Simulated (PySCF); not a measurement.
# CH7FGeSi (SMILES F[SiH2][CH2][GeH3]): levels of theory compared

We compute a comparison of 5 runs (HF/STO-3G, HF/def2-SVP, M06-2X/def2-SVP, PBE0/def2-SVP, SVWN5/def2-SVP) of CH7FGeSi. 

The results are computed with PySCF 2.14.0.

## Step 1: The molecule

CH7FGeSi has 11 atoms, charge 0, and is taken as a singlet. SMILES: `F[SiH2][CH2][GeH3]`. The shape is that of a PBE0-D4/def2-TZVP optimisation. This is one conformer, not always the lowest.

Bond lengths: F1–Si2 1.604 Å, Si2–C3 1.849 Å, C3–Ge4 1.964 Å, Si2–H5 1.484 Å, Si2–H6 1.484 Å, C3–H7 1.094 Å, C3–H8 1.094 Å, Ge4–H9 1.537 Å, Ge4–H10 1.538 Å, Ge4–H11 1.538 Å. Some angles: F1–Si2–C3 110.2°, Si2–C3–Ge4 113.7°, F1–Si2–H5 107.3°, F1–Si2–H6 107.3°, C3–Si2–H5 110.9°, C3–Si2–H6 111.0°, Si2–C3–H7 109.8°, Si2–C3–H8 109.9°, Ge4–C3–H7 107.8°, Ge4–C3–H8 107.8°.

## Step 2: Energy and forces at HF/STO-3G (run 1)

The input, job.py:

```python
from pyscf import gto

mol = gto.M(
    atom='''
F      0.152500     1.943900    -2.212900
Si    -0.237700     1.365200    -0.768700
C      0.405600    -0.357200    -0.575500
Ge    -0.010700    -1.165200     1.165400
H      0.358700     2.271200     0.244600
H     -1.718300     1.393600    -0.668300
H      1.493100    -0.362400    -0.694600
H     -0.016800    -1.001000    -1.352600
H      0.574100    -2.585200     1.224500
H     -1.534100    -1.238600     1.361600
H      0.598900    -0.321300     2.297100
''',
    basis='sto-3g',
    charge=0,
    max_memory=1860,
    verbose=4,
)

hf = mol.RHF()
hf.conv_tol = 1e-10
hf.kernel()
if not hf.converged:
    hf = hf.newton().run(hf.mo_coeff, hf.mo_occ)

e_tot = hf.e_tot
print('E = %.10f Eh' % e_tot)
grad = hf.nuc_grad_method().kernel()
dip = hf.dip_moment()
pop, q = hf.mulliken_pop()
```

The run is started by

```bash
$ OMP_NUM_THREADS=1 python job.py
```

Standard output:

```text
PySCF version 2.14.0

[... 63 lines left out ...]
converged SCF energy = -2476.92182364515
[... 12 lines left out ...]
Dipole moment(X, Y, Z, Debye): -0.08409, -0.67569,  0.83927
[... 56 lines left out ...]
charge of   10H =     -0.13177
```

Wall time 3.6 s (1 thread of Intel Xeon at 2.70GHz, shared host); peak memory 0.12 GiB.

## Step 3: Energy and gradient at HF/def2-SVP (run 2)

The input, input.py:

```python
import pyscf.grad
from pyscf import gto

mol = gto.Mole()
mol.atom = [
    ('F', (0.152500, 1.943900, -2.212900)),
    ('Si', (-0.237700, 1.365200, -0.768700)),
    ('C', (0.405600, -0.357200, -0.575500)),
    ('Ge', (-0.010700, -1.165200, 1.165400)),
    ('H', (0.358700, 2.271200, 0.244600)),
    ('H', (-1.718300, 1.393600, -0.668300)),
    ('H', (1.493100, -0.362400, -0.694600)),
    ('H', (-0.016800, -1.001000, -1.352600)),
    ('H', (0.574100, -2.585200, 1.224500)),
    ('H', (-1.534100, -1.238600, 1.361600)),
    ('H', (0.598900, -0.321300, 2.297100)),
]
mol.verbose = 4
mol.charge = 0
mol.basis = 'def2-svp'
mol.max_memory = 1860
mol.spin = 0
mol.build()

hf = mol.RHF()
hf.conv_tol = 1e-10
hf.kernel()
if not hf.converged:
    hf = hf.newton().run(hf.mo_coeff, hf.mo_occ)

energy = hf.e_tot
print('E(%s) = %.9f' % ('HF', energy))
grad = hf.Gradients().kernel()
dip = hf.dip_moment()
pop, q = hf.mulliken_pop()
```

The run is started by

```bash
$ OMP_NUM_THREADS=1 python input.py
```

Standard output:

```text
PySCF version 2.14.0

[... 65 lines left out ...]
converged SCF energy = -2505.27619500205
[... 12 lines left out ...]
Dipole moment(X, Y, Z, Debye):  0.08493, -1.23837,  0.99458
[... 125 lines left out ...]
charge of   10H =     -0.12093
```

Run time: 19 s. Hardware: 1 thread of Intel Xeon at 2.70GHz, shared host; peak memory 0.28 GiB.

Runs 3 to 4 aren't shown in full; the table further down has their settings and results.

## Step 4: Energy and forces at SVWN5/def2-SVP (run 5)

The input, mol.xyz:

```xyz
11
CH7FGeSi
F      0.152500     1.943900    -2.212900
Si    -0.237700     1.365200    -0.768700
C      0.405600    -0.357200    -0.575500
Ge    -0.010700    -1.165200     1.165400
H      0.358700     2.271200     0.244600
H     -1.718300     1.393600    -0.668300
H      1.493100    -0.362400    -0.694600
H     -0.016800    -1.001000    -1.352600
H      0.574100    -2.585200     1.224500
H     -1.534100    -1.238600     1.361600
H      0.598900    -0.321300     2.297100
```

The input, input.py:

```python
from pyscf import gto, dft

mol = gto.M(
    atom='mol.xyz',
    basis='def2-svp',
    verbose=3,
    max_memory=1860,
    spin=0,
)

ks = dft.RKS(mol, xc='svwn')
ks.grids.level = 5
ks.conv_tol = 1e-10
ks.kernel()
if not ks.converged:
    ks = ks.newton().run(ks.mo_coeff, ks.mo_occ)

e_tot = ks.e_tot
print('Final energy', e_tot)
grad = ks.nuc_grad_method().kernel()
ks.analyze()
```

The run is started by

```bash
$ OMP_NUM_THREADS=1 python input.py
```

Standard output:

```text
converged SCF energy = -2502.88118874414
[... 27 lines left out ...]
MO #18  energy= -1.10613477122528  occ= 2
[... 18 lines left out ...]
MO #37  energy= 0.0272669589993605 occ= 0
[... 18 lines left out ...]
MO #56  energy= 0.445010460099466  occ= 0
[... 18 lines left out ...]
MO #75  energy= 1.17691726729651   occ= 0
[... 18 lines left out ...]
MO #94  energy= 1.86709891938612   occ= 0
[... 18 lines left out ...]
MO #113 energy= 3.4490457003637    occ= 0
[... 12 lines left out ...]
Dipole moment(X, Y, Z, Debye):  0.19779, -1.19480,  0.69563
```

Wall time 38 s (1 thread of Intel Xeon at 2.70GHz, shared host); peak memory 0.67 GiB.

## Step 5: Overview of the runs

| run | level | integration grid | energy (Eh) | dipole moment (D) | HOMO energy (eV) | LUMO energy (eV) | wall time |
| --- | --- | --- | --- | --- | --- | --- | --- |
| 1 | HF/STO-3G | – | -2476.921824 | 1.08 | -9.44 | 12.35 | 3.6 s |
| 2 | HF/def2-SVP | – | -2505.276195 | 1.59 | -12.04 | 3.81 | 19 s |
| 3 | M06-2X/def2-SVP | 5 | -2508.167779 | 1.43 | -10.05 | 1.30 | 1.8 min |
| 4 | PBE0/def2-SVP | 5 | -2507.712776 | 1.44 | -8.88 | 0.51 | 70 s |
| 5 | SVWN5/def2-SVP | 5 | -2502.881189 | 1.40 | -7.60 | -0.63 | 38 s |

## Step 6: Summary of results

| quantity | value |
| --- | --- |
| run 5: total energy | -2502.88119 Eh |
| run 5: dipole moment | 1.40 D |
| run 5: HOMO energy | -7.60 eV |
| run 5: LUMO energy | -0.63 eV |
| run 5: HOMO–LUMO gap | 6.97 eV |
| run 5: largest force on an atom | 0.819 eV/Å |

The dipole moment (its size) runs from 1.08 D (HF/STO-3G) to 1.59 D (HF/def2-SVP). The HOMO–LUMO gap runs from 6.97 eV (SVWN5/def2-SVP) to 21.79 eV (HF/STO-3G). The two ends differ in method and basis. Totals of different functionals can't be ranked against each other. In run 1 the basis is minimal, so the values are rough. All runs together took 4 min, the longest 1.8 min.
